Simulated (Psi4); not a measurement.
**InPH4O (SMILES O[PH][InH2]) at CAM-B3LYP/def2-SVPD (core potential)**

What is the energy change on altering one bond length of InPH4O at CAM-B3LYP/def2-SVPD (core potential)? 

The calculation is run with Psi4 1.11.

### 1 The system as given

The species is InPH4O (7 atoms), meant as a singlet with charge 0. As SMILES, `O[PH][InH2]`. The shape is that of a PBE0-D4/def2-TZVP optimisation. This is one conformer, not always the lowest.

Bond lengths: O1–P2 1.670 Å, P2–In3 2.503 Å, O1–H4 0.960 Å, P2–H5 1.430 Å, In3–H6 1.723 Å, In3–H7 1.728 Å. Angles: O1–P2–In3 100.9°, O1–P2–H5 100.1°, In3–P2–H5 92.3°, P2–O1–H4 109.0°, P2–In3–H6 120.5°, P2–In3–H7 117.4°, H6–In3–H7 122.0°.

### 2 A single-point energy at CAM-B3LYP/def2-SVPD (core potential)

Input file input.json:

```json
{
 "schema_name": "qcschema_input",
 "schema_version": 1,
 "molecule": {
  "schema_name": "qcschema_molecule",
  "schema_version": 2,
  "symbols": ["O", "P", "In", "H", "H", "H", "H"],
  "geometry": [-3.48559984, 0.27760077, 0.14966631, -1.17692143, -0.69919867, -1.76783879, 2.63975842, 0.69145079, 0.65365627, -4.97810553, 0.58921661, -0.83506997, -0.91406053, -3.25429736, -0.9301232, 2.41544793, 3.06740345, 2.86860426, 5.499292, -0.67217558, -0.13889487],
  "molecular_charge": 0,
  "molecular_multiplicity": 1,
  "fix_symmetry": "c1"
 },
 "driver": "energy",
 "model": {
  "method": "cam-b3lyp",
  "basis": "def2-SVPD"
 },
 "keywords": {
  "reference": "rks",
  "puream": true,
  "e_convergence": 1e-09,
  "d_convergence": 1e-08,
  "scf_type": "pk",
  "dft_radial_points": 99,
  "dft_spherical_points": 590
 }
}
```

Run with:

```
$ psi4 --qcschema input.json -n 1 --memory 1600MB
```

stdout (excerpt; [...] marks lines left out):

```text
[...]
    !!!  WARNING: ECP capability is in beta. Please check occupations closely.  !!!
[...]
  Running in c1 symmetry.
[...]
  Nuclear repulsion =  173.838427948685819
[...]
  Multiplicity = 1
[...]
  Nalpha       = 24
  Nbeta        = 24
[...]
    Number of basis functions: 111
[...]
   @RKS iter   1:  -608.69075017423916   -9.61909e-01   5.80972e-03 DIIS/ADIIS
[...]
   @RKS iter  12:  -608.89231013710946   -9.09495e-13   4.56727e-09 DIIS
[...]
    Orbital Energies [Eh]
    ---------------------
    Doubly Occupied:
       1A    -77.160556     2A    -19.231691     3A     -6.651515
       4A     -4.820714     5A     -4.816264     6A     -4.813729
       7A     -4.756158     8A     -3.166720     9A     -3.155886
      10A     -3.154661    11A     -1.095511    12A     -0.849378
      13A     -0.842910    14A     -0.841096    15A     -0.840281
      16A     -0.839779    17A     -0.701937    18A     -0.555603
      19A     -0.498887    20A     -0.479951    21A     -0.432508
      22A     -0.354164    23A     -0.342763    24A     -0.286506
[...]
  @RKS Final Energy:  -608.89231013710946
   => Energetics <=
    Nuclear Repulsion Energy =            173.8384279486858190
    One-Electron Energy =               -1258.8851422978871142
    Two-Electron Energy =                 513.1954840776384117
    DFT Exchange-Correlation Energy =     -37.0410798655466422
    Empirical Dispersion Energy =           0.0000000000000000
    VV10 Nonlocal Energy =                  0.0000000000000000
    Total Energy =                       -608.8923101371094617
[...]
 Multipole Moments:
 ------------------------------------------------------------------------------------
     Multipole            Electronic (a.u.)      Nuclear  (a.u.)        Total (a.u.)
 ------------------------------------------------------------------------------------
 L = 1.  Multiply by 2.5417464519 to convert [e a0] to [Debye]
 Dipole X            :         49.6014640          -49.7509560           -0.1494920
 Dipole Y            :         11.9225800          -11.9436085           -0.0210285
 Dipole Z            :         17.3183650          -17.4908515           -0.1724865
 Magnitude           :                                                    0.2292197
[...]
```

The result, in JSON:

```text
{
 "driver": "energy",
 "model": {
  "method": "cam-b3lyp",
  "basis": "def2-SVPD"
 },
 "success": true,
 "return_result": -608.8923101371095,
 "properties": {
  "calcinfo_nbasis": 111,
  "calcinfo_nmo": 111,
  "calcinfo_nalpha": 24,
  "calcinfo_nbeta": 24,
  "calcinfo_natom": 7,
  "nuclear_repulsion_energy": 173.83842794868582,
  "return_energy": -608.8923101371095,
  "scf_one_electron_energy": -1258.8851422978871,
  "scf_two_electron_energy": 513.1954840776384,
  "scf_xc_energy": -37.04107986554664,
  "scf_dipole_moment": [-0.14949201034212933, -0.021028479962074798, -0.17248651016310035],
  "scf_total_energy": -608.8923101371095,
  "scf_iterations": 12
 }
}
```

It took 18 s on 1 thread of AMD EPYC 9R45 (Zen 5), shared host; peak memory 0.77 GiB.

### 3 The distorted shape

Input file calc.py:

```python
import psi4

psi4.set_memory(1600000000)
psi4.set_num_threads(1)
psi4.core.set_output_file('output.dat', False)

m = psi4.geometry("""
0 1
O     -1.725990     0.122157     0.157391
P     -0.504290    -0.394743    -0.857309
In     1.515410     0.341157     0.424091
H     -2.634300     0.311800    -0.441900
H     -0.365190    -1.746843    -0.414009
H      1.396710     1.598457     1.596191
H      3.028610    -0.380443     0.004691
symmetry c1
""")

options = {'basis': 'def2-SVPD', 'reference': 'rks', 'puream': True, 'e_convergence': 1e-09, 'd_convergence': 1e-08, 'scf_type': 'pk', 'dft_radial_points': 99, 'dft_spherical_points': 590}
psi4.set_options(options)

E, wfn = psi4.energy('cam-b3lyp', return_wfn=True)
psi4.oeprop(wfn, 'MULLIKEN_CHARGES', 'MAYER_INDICES', 'QUADRUPOLE', title='CAM-B3LYP')
print(f'total energy {E:.8f} hartree = {E * 27.211386:.5f} eV')
```

Run with:

```
$ python calc.py
```

output.dat (excerpt; [...] marks lines left out):

```text
[...]
    !!!  WARNING: ECP capability is in beta. Please check occupations closely.  !!!
[...]
  Running in c1 symmetry.
[...]
  Nuclear repulsion =  173.005925917163296
[...]
  Multiplicity = 1
[...]
  Nalpha       = 24
  Nbeta        = 24
[...]
    Number of basis functions: 111
[...]
   @RKS iter   1:  -608.67888565332362   -1.00550e+00   5.59643e-03 DIIS/ADIIS
[...]
   @RKS iter  12:  -608.87814001214963   -1.10276e-11   4.62471e-09 DIIS
[...]
  @RKS Final Energy:  -608.87814001214963
   => Energetics <=
    Nuclear Repulsion Energy =            173.0059259171632959
    One-Electron Energy =               -1257.3863868647911204
    Two-Electron Energy =                 512.4981490210500397
    DFT Exchange-Correlation Energy =     -36.9958280855717661
    Empirical Dispersion Energy =           0.0000000000000000
    VV10 Nonlocal Energy =                  0.0000000000000000
    Total Energy =                       -608.8781400121496290
[...]
 Multipole Moments:
 ------------------------------------------------------------------------------------
     Multipole            Electronic (a.u.)      Nuclear  (a.u.)        Total (a.u.)
 ------------------------------------------------------------------------------------
 L = 1.  Multiply by 2.5417464519 to convert [e a0] to [Debye]
 Dipole X            :         49.6777008          -49.9096059           -0.2319051
 Dipole Y            :         11.9056207          -11.9104849           -0.0048643
 Dipole Z            :         17.3905091          -17.5955261           -0.2050170
 Magnitude           :                                                    0.3095732
 L = 2.  Multiply by 1.3450342976 to convert [e a0^2] to [Debye ang]
 Quadrupole XX       :       -408.8340966          377.3265097          -31.5075869
 Quadrupole XY       :        -57.2980672           57.2272273           -0.0708399
[...]
  Mulliken Charges: (a.u.)
   Center  Symbol    Alpha    Beta     Spin     Total
       1     O     4.32218  4.32218  0.00000 -0.64436
       2     P     7.45561  7.45561  0.00000  0.08877
       3    IN    10.44326 10.44326  0.00000  0.11347
       4     H     0.35930  0.35930  0.00000  0.28141
       5     H     0.43736  0.43736  0.00000  0.12527
       6     H     0.49089  0.49089  0.00000  0.01822
       7     H     0.49139  0.49139  0.00000  0.01721
   Total alpha = 24.00000, Total beta = 24.00000, Total charge = -0.00000
  Mayer Bond Indices:
[...]
```

Standard output:

```text
total energy -608.87814001 hartree = -16568.41809 eV
```

It took 18 s on 1 thread of AMD EPYC 9R45 (Zen 5), shared host; peak memory 0.77 GiB.

### 4 Summary of results

Level: CAM-B3LYP/def2-SVPD (core potential).

| quantity | value |
| --- | --- |
| first shape: total energy | -608.89231 Eh |
| first shape: dipole moment | 0.58 D |
| first shape: HOMO energy | -7.80 eV |
| first shape: LUMO energy | -1.00 eV |
| first shape: HOMO–LUMO gap | 6.80 eV |
| distorted shape: total energy | -608.87814 Eh |
| distorted shape: dipole moment | 0.79 D |
| distorted shape: HOMO energy | -7.73 eV |
| distorted shape: LUMO energy | -0.98 eV |
| distorted shape: HOMO–LUMO gap | 6.74 eV |
| energy change with the O1–H4 bond stretched from 0.960 to 1.105 Å | 0.386 eV |

**Reading.** With the O1–H4 bond stretched from 0.960 to 1.105 Å the energy rises by 0.39 eV (8.9 kcal/mol). The first shape isn't relaxed at this level, so the change isn't measured from a minimum.
